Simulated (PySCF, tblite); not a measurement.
**C7H4BrFO: geometry, infrared bands and NMR shifts**

What infrared bands and NMR shifts should C7H4BrFO (`O=C(F)c1ccc(Br)cc1`) show?

The runs use tblite 0.8.0 and PySCF 2.14.0, with density-fitted response routines of our own; the level of theory stands in each step. All values are computed, except where a source is named. Atoms are numbered from 0 throughout.

### 1 The starting structure

14 atoms, charge 0, multiplicity 1; geometry from: force field or distance geometry start.

Bonds of the start (Å): O0–C1 1.21, C1–F2 1.34, C1–C3 1.48, C3–C4 1.39, C4–C5 1.39, C5–C6 1.40, C6–Br7 1.90, C6–C8 1.40, C8–C9 1.41, C9–C3 1.40, C4–H10 1.09, C5–H11 1.09, C8–H12 1.08, C9–H13 1.08.

### 2 Relaxing the molecule with GFN2-xTB

Job settings and geometry (Å):

```
{"job": {"kind": "relax", "xc": "GFN2-xTB", "basis": "xTB"}, "charge": 0, "multiplicity": 1}
O     -3.106900     0.893900     0.212300
C     -2.394900    -0.076800     0.134200
F     -2.961300    -1.293000     0.153000
C     -0.918600    -0.014200     0.045800
C     -0.268700     1.215900     0.052600
C      1.120600     1.269100    -0.042300
C      1.859500     0.088000    -0.118300
Br     3.750400     0.160900    -0.225100
C      1.218300    -1.155900    -0.104400
C     -0.184500    -1.209200    -0.016400
H     -0.843600     2.139600     0.102000
H      1.623400     2.231400    -0.044800
H      1.780300    -2.074300    -0.153900
H     -0.674700    -2.175800    -0.016800
```

Launch:

```sh
$ OMP_NUM_THREADS=1 python probes_run.py task.json out
```

The driver reads the jobs from task.json and runs them one after another.

Standard output:

```text
step      E/eV     max force
  0    -813.48985    2.203
  1    -813.52521    2.336
  2    -813.56119    0.501
  3    -813.57128    0.390
  4    -813.57976    0.299
  5    -813.58507    0.136
  6    -813.58636    0.102
  7    -813.58747    0.079
  8    -813.58798    0.060
  9    -813.58832    0.042
 10    -813.58847    0.028
 11    -813.58858    0.027
 12    -813.58866    0.028
 13    -813.58872    0.019
 14    -813.58876    0.019
 15    -813.58878    0.012
 16    -813.58879    0.012
 17    -813.58880    0.014
 18    -813.58882    0.015
 19    -813.58883    0.013
 20    -813.58885    0.012
 21    -813.58886    0.011
 22    -813.58887    0.008
```

Relaxation path:

```csv
step,energy from step 0 (eV),largest force (eV/Å)
0,0.0000,2.2033
1,-0.0354,2.3363
2,-0.0713,0.5011
3,-0.0814,0.3900
4,-0.0899,0.2989
5,-0.0952,0.1360
6,-0.0965,0.1016
7,-0.0976,0.0789
8,-0.0981,0.0601
9,-0.0985,0.0415
10,-0.0986,0.0277
11,-0.0987,0.0274
12,-0.0988,0.0279
13,-0.0989,0.0193
14,-0.0989,0.0191
15,-0.0989,0.0121
16,-0.0989,0.0122
17,-0.0989,0.0142
18,-0.0990,0.0149
19,-0.0990,0.0126
20,-0.0990,0.0116
21,-0.0990,0.0110
22,-0.0990,0.0081
```

Close pairs (by a distance rule), those that changed most:

```
  bond  before (Å)  after (Å)  change (Å)
 C8–C9       1.407      1.381      -0.026
 C1–F2       1.342      1.367      +0.025
 O0–C1       1.206      1.184      -0.022
 C1–C3       1.480      1.464      -0.016
 C4–C5       1.394      1.379      -0.015
 C6–C8       1.400      1.388      -0.012
C4–H10       1.089      1.079      -0.010
 C3–C9       1.404      1.395      -0.008
```

The final coordinates are the input of the step that follows.

### 3 Infrared spectrum with GFN2-xTB

Job settings and geometry (Å):

```
{"job": {"kind": "ir", "xc": "GFN2-xTB", "basis": "xTB"}, "charge": 0, "multiplicity": 1}
O     -3.120988     0.890952     0.208927
C     -2.378146    -0.028661     0.142548
F     -2.891747    -1.295445     0.144406
C     -0.916871    -0.025920     0.053791
C     -0.263626     1.209204     0.043630
C      1.111705     1.266314    -0.038599
C      1.833425     0.082089    -0.110655
Br     3.726348     0.153571    -0.223973
C      1.200455    -1.152804    -0.102506
C     -0.176664    -1.206503    -0.020219
H     -0.852285     2.111877     0.100991
H      1.625025     2.215145    -0.047147
H      1.782757    -2.059332    -0.160129
H     -0.680066    -2.160959    -0.013231
```

Standard output:

```text
mode    cm-1     km/mol
  1      56.1      0.00
  2      70.6      6.18
  3     140.0      5.72
  4     230.4      2.51
  5     234.1      0.79
  6     259.3      0.17
  7     367.0      0.01
  8     435.5      0.15
  9     439.6      4.03
 10     492.9      0.00
 11     597.2      0.82
 12     629.6     14.46
 13     631.1     11.53
 14     704.6     52.90
 15     769.4     18.71
 16     821.6     13.08
 17     867.2      0.03
 18     918.1      0.04
 19     925.6      0.02
 20     946.6    272.96
 21    1015.7     96.54
 22    1087.3     11.95
 23    1132.9      4.33
 24    1183.3     53.16
 25    1227.2    182.07
 26    1259.8      6.41
 27    1328.8      8.28
 28    1399.5      7.71
 29    1444.5      3.20
 30    1563.8      7.38
 31    1572.2    244.97
 32    1826.0    625.59
 33    3099.7      0.43
 34    3100.3      7.92
 35    3109.2      2.25
 36    3109.4      6.01
```

The strongest bands and the atoms that carry them (share of the mass-weighted mode):

```csv
cm⁻¹,km/mol,atoms
705,52.9,"C1 37 %, C3 25 %"
769,18.7,"F2 19 %, C8 15 %, O0 14 %, C5 12 %"
947,273.0,"C1 35 %, F2 14 %, C5 11 %"
1016,96.5,"C1 26 %, C4 23 %, C9 20 %"
1183,53.2,"H13 33 %, H10 24 %, H12 22 %"
1227,182.1,"C3 39 %, H11 18 %, C1 13 %, H12 10 %"
1572,245.0,"C9 25 %, C4 23 %, C5 20 %, C8 17 %"
1826,625.6,"C1 61 %, O0 38 %"
```

### 4 Nuclear shieldings: PBE0/pcSseg-1

Settings changed since step 3:

```diff
@@ -1,2 +1,2 @@
-{"job": {"kind": "ir", "xc": "GFN2-xTB", "basis": "xTB"}, "charge": 0, "multiplicity": 1}
+{"job": {"kind": "nmr", "xc": "PBE0", "basis": "pcSseg-1"}, "charge": 0, "multiplicity": 1}
 O     -3.120988     0.890952     0.208927
```

Method: GIAO PBE0/pcSseg-1 NMR shielding, non-relativistic, gas phase.

Standard output:

```text
coarse grid: 63960 points
cycle   1  E = -3017.1208641275  dE =  7.504e-01  |g| = 1.129e+00  |ddm| = 4.112e+00
cycle   2  E = -3016.7028587744  dE =  4.180e-01  |g| = 1.792e+00  |ddm| = 2.144e+00
cycle   3  E = -3017.2555338865  dE = -5.527e-01  |g| = 4.014e-01  |ddm| = 1.743e+00
cycle   4  E = -3017.2802217305  dE = -2.469e-02  |g| = 1.517e-01  |ddm| = 4.124e-01
cycle   5  E = -3017.2837745024  dE = -3.553e-03  |g| = 3.381e-02  |ddm| = 1.368e-01
cycle   6  E = -3017.2839366140  dE = -1.621e-04  |g| = 1.136e-02  |ddm| = 3.828e-02
cycle   7  E = -3017.2839658130  dE = -2.920e-05  |g| = 3.512e-03  |ddm| = 1.462e-02
cycle   8  E = -3017.2839684594  dE = -2.646e-06  |g| = 1.226e-03  |ddm| = 4.175e-03
final grid: 135832 points
cycle   9  E = -3017.2839316217  dE =  8.161e-07  |g| = 2.230e-03  |ddm| = 4.473e-03
cycle  10  E = -3017.2839282461  dE =  3.376e-06  |g| = 4.321e-03  |ddm| = 6.280e-03
cycle  11  E = -3017.2839328381  dE = -4.592e-06  |g| = 3.826e-04  |ddm| = 4.107e-03
cycle  12  E = -3017.2839328679  dE = -2.975e-08  |g| = 3.907e-05  |ddm| = 3.677e-04
cycle  13  E = -3017.2839328681  dE = -2.624e-10  |g| = 9.451e-06  |ddm| = 4.155e-05
converged SCF energy = -3017.2839328681

GIAO shielding tensors (ppm)
atom      isotropic    diamagn.    paramagn.     s11        s22        s33       span
  0 O      -93.851     401.495    -495.346   -338.934   -214.842    272.224    611.158
  1 C       21.828     246.178    -224.350    -88.853     42.075    112.263    201.116
  2 F      153.183     477.344    -324.161    -78.806    234.175    304.180    382.986
  3 C       58.455     262.648    -204.193    -33.840     47.109    162.096    195.936
  4 C       45.962     250.334    -204.373    -61.611     24.732    174.764    236.375
  5 C       48.243     249.485    -201.242    -52.383     41.534    155.578    207.961
  6 C       31.697     255.471    -223.774    -62.837     34.440    123.488    186.326
  7 Br    1938.809    3120.311   -1181.501   1476.615   1507.672   2832.141   1355.527
  8 C       48.507     249.396    -200.889    -52.339     42.247    155.614    207.952
  9 C       47.966     249.070    -201.104    -52.978     22.928    173.949    226.927
 10 H       23.223      31.647      -8.424     19.103     23.140     27.427      8.324
 11 H       23.763      30.013      -6.250     18.724     22.841     29.723     10.999
 12 H       23.804      29.855      -6.051     18.759     22.865     29.790     11.031
 13 H       23.400      30.862      -7.462     18.973     23.289     27.938      8.965
```

It took 48 s on 1 thread of Arm Neoverse V1, shared host; peak memory 1 GiB.

Shifts follow as δ = σ(reference) − σ, with reference shieldings (ppm) from runs at the same level and on the same kind of geometry: ¹H TMS 31.72, ¹³C TMS 186.9, ¹⁹F CFCl3 170.9, ¹⁷O H2O 336.1, ⁷⁹Br HBr 2622. The references are single molecules in the gas phase, so shifts against H2O, NH3, PH3, H3PO4 or CFCl3 are not on the usual liquid scales and can be off by tens of ppm. Atoms listed in one row are averaged.

```csv
atoms,environment,σ (ppm),δ (ppm),δ scaled to CDCl3
C1,carbonyl carbon,21.8,165.1,159.2
C6,aromatic carbon bearing bromine,31.7,155.2,134.7
"C4, C9",aromatic CH,47.0,140.0,134.7
"C5, C8",aromatic CH,48.4,138.5,133.3
C3,substituted aromatic carbon,58.5,128.5,123.5
"H10, H13",hydrogen on an aromatic CH,23.31,8.41,8.03
"H11, H12",hydrogen on an aromatic CH,23.78,7.93,7.58
O0,carbonyl oxygen,-93.9,429.9,–
F2,fluorine bonded to C,153.2,17.8,–
Br7,bromine bonded to C,1939,683,–
```

The scaled column applies a straight-line fit of computed shieldings to shifts measured in CDCl3, with any fitted terms for Cl, Br or S neighbours, and one for carbons that bear F (root-mean-square error 0.16 ppm for H, 1.9 ppm for C).

The run also stored atomic charges by several schemes (e):

```
 atoms  Mulliken    IAO  Hirshfeld  ESP fit
    O0     -0.34  -0.39      -0.22    -0.44
    C1      0.72   0.60       0.23     0.62
    F2     -0.28  -0.30      -0.09    -0.24
    C3     -0.45  -0.08      -0.02     0.11
C4, C9      0.04  -0.12      -0.03    -0.34
C5, C8      0.08  -0.15      -0.05     0.23
    C6     -0.24  -0.04       0.02    -0.38
   Br7     -0.06   0.03       0.01     0.02
```

Mayer bond orders: O0–C1 2.05, C1–F2 0.95, C1–C3 1.03, C3–C4 1.36, C4–C5 1.44, C5–C6 1.34, C6–Br7 1.09, C6–C8 1.35, C8–C9 1.44, C9–C3 1.35.

Ring of atoms C3, C4, C5, C6, C8, C9: NICS(0) -8.5, NICS(1) -10.8, NICS(1)zz -25.7 ppm (means of both faces).

The fields below are evaluated on a grid from the run's orbitals.

Frontier orbitals at PBE0/pcSseg-1, with the share of their density that lies nearest to each atom:

```
orbital  energy (eV)                                                  lies on
   HOMO        -7.81  Br7 40 %; C3, C6 about 16 % each; C5, C8 about 8 % each
   LUMO        -2.28                 C1, C6 about 18 % each; C3 13 %; O0 13 %
```

ELF in a plane through or near 14 of the atoms.

Values, 10 rows by 14 columns:
```
0.00 0.00 0.00 0.00 0.00 0.00 0.00 0.00 0.00 0.00 0.00 0.00 0.00 0.00
0.00 0.00 0.00 0.00 0.00 0.02 0.00 0.01 0.01 0.00 0.00 0.00 0.00 0.00
0.00 0.00 0.00 0.00 0.86 0.99 0.04 0.90 0.98 0.01 0.15 0.01 0.00 0.00
0.00 0.03 0.59 0.57 0.18 0.95 0.68 0.54 0.79 0.36 0.90 0.59 0.02 0.00
0.00 0.15 0.85 0.70 0.24 0.85 0.71 0.37 0.44 0.42 0.33 0.83 0.11 0.00
0.00 0.13 0.40 0.62 0.82 0.18 0.10 0.62 0.35 0.33 0.42 0.03 0.00 0.00
0.00 0.11 0.80 0.84 0.05 0.47 0.74 0.92 0.31 0.51 0.77 0.58 0.00 0.00
0.00 0.00 0.13 0.08 0.69 1.00 0.21 0.93 0.99 0.06 0.35 0.05 0.00 0.00
0.00 0.00 0.00 0.00 0.11 0.75 0.01 0.18 0.50 0.00 0.00 0.00 0.00 0.00
0.00 0.00 0.00 0.00 0.00 0.00 0.00 0.00 0.00 0.00 0.00 0.00 0.00 0.00
```
The map spans 12.7 Å across and 9.5 Å up, centred on the molecule. Atoms in the plane (x, y in Å): O0 (3.1, 1.0), C1 (2.4, 0.1), F2 (3.0, -1.1), C3 (0.9, 0.0), C4 (0.2, 1.2), C5 (-1.2, 1.2), C6 (-1.8, 0.0), Br7 (-3.7, 0.0), C8 (-1.1, -1.2), C9 (0.2, -1.2), H10 (0.8, 2.2), H11 (-1.7, 2.1), H12 (-1.7, -2.1), H13 (0.8, -2.1).

log10 of the density (e/Å³) in the same plane.

Ten even steps from '0' (-4.0) to '9' (2.2):
```
0000000000000000000000000000
0000000000000000000000000000
0000000011211112110000000000
0000000123332233321110000000
0000111244554455433333210000
0002222345665566544444321000
0123444445666666545666532000
0134455445697796545787542000
0234566556676666656787542000
1235689666765567767865432000
1235699667765567766765431000
1234566556666676656776531000
0134555545697796546796531000
0123444445666666545676431000
0012233345665556544444310000
0000111234554445433332100000
0000000123332233321000000000
0000000011221111110000000000
0000000000000000000000000000
0000000000000000000000000000
```
The map spans 12.7 Å across and 9.5 Å up, centred on the molecule. Atoms in the plane (x, y in Å): O0 (3.1, 1.0), C1 (2.4, 0.1), F2 (3.0, -1.1), C3 (0.9, 0.0), C4 (0.2, 1.2), C5 (-1.2, 1.2), C6 (-1.8, 0.0), Br7 (-3.7, 0.0), C8 (-1.1, -1.2), C9 (0.2, -1.2), H10 (0.8, 2.2), H11 (-1.7, 2.1), H12 (-1.7, -2.1), H13 (0.8, -2.1).

On the surface of density 0.002 e/bohr³ the electrostatic potential runs from -1.34 V near O0 to 1.30 V near H12.

### 5 Results

| quantity | value |
| --- | --- |
| strongest single infrared mode (GFN2-xTB) | 1826 cm⁻¹, 626 km/mol |
| zero-point energy (GFN2-xTB) | 55.7 kcal/mol |
| ¹³C shifts against TMS (PBE0/pcSseg-1, means over atoms taken as alike) | 165.1, 155.2, 140.0, 138.5, 128.5 ppm |
| ¹H shifts against TMS (PBE0/pcSseg-1, means over atoms taken as alike) | 8.41, 7.93 ppm |
| ¹⁷O shifts against H2O (PBE0/pcSseg-1) | 429.9 ppm |
| ¹⁹F shifts against CFCl3 (PBE0/pcSseg-1) | 17.8 ppm |
| ⁷⁹Br shifts against HBr (PBE0/pcSseg-1) | 683 ppm |
| surface potential, least and greatest | -1.34 V and 1.30 V |

In words: The optimisation took 22 steps and gained 0.099 eV; among the close pairs (by a distance rule), C8–C9 changed most, from 1.407 to 1.381 Å. No mode is imaginary among the 36: a minimum at this level. The strongest single mode, at 1826 cm⁻¹, moves mainly C1 and O0. Unscaled tight-binding wavenumbers are off by several per cent, some by more. Its intensities can rank the bands wrongly. C6 stands next to heavy halogen, whose spin-orbit shielding this run leaves out, so the computed shift lies too far downfield, most of all for carbon beside Br or I. At PBE0/pcSseg-1: Shielding is most anisotropic at Br7 (span 1356 ppm, paramagnetic term -1182 ppm). NICS(1)zz of -26 ppm above the planar ring from C3 marks a diatropic (aromatic) ring current. By nearest atom (PBE0/pcSseg-1), the HOMO sits on Br7 40 %; C3, C6 about 16 % each and the LUMO on C1, C6 about 18 % each; C3 13 %. Spin-orbit coupling is left out, which matters for shieldings and couplings at and beside the heavy atoms.
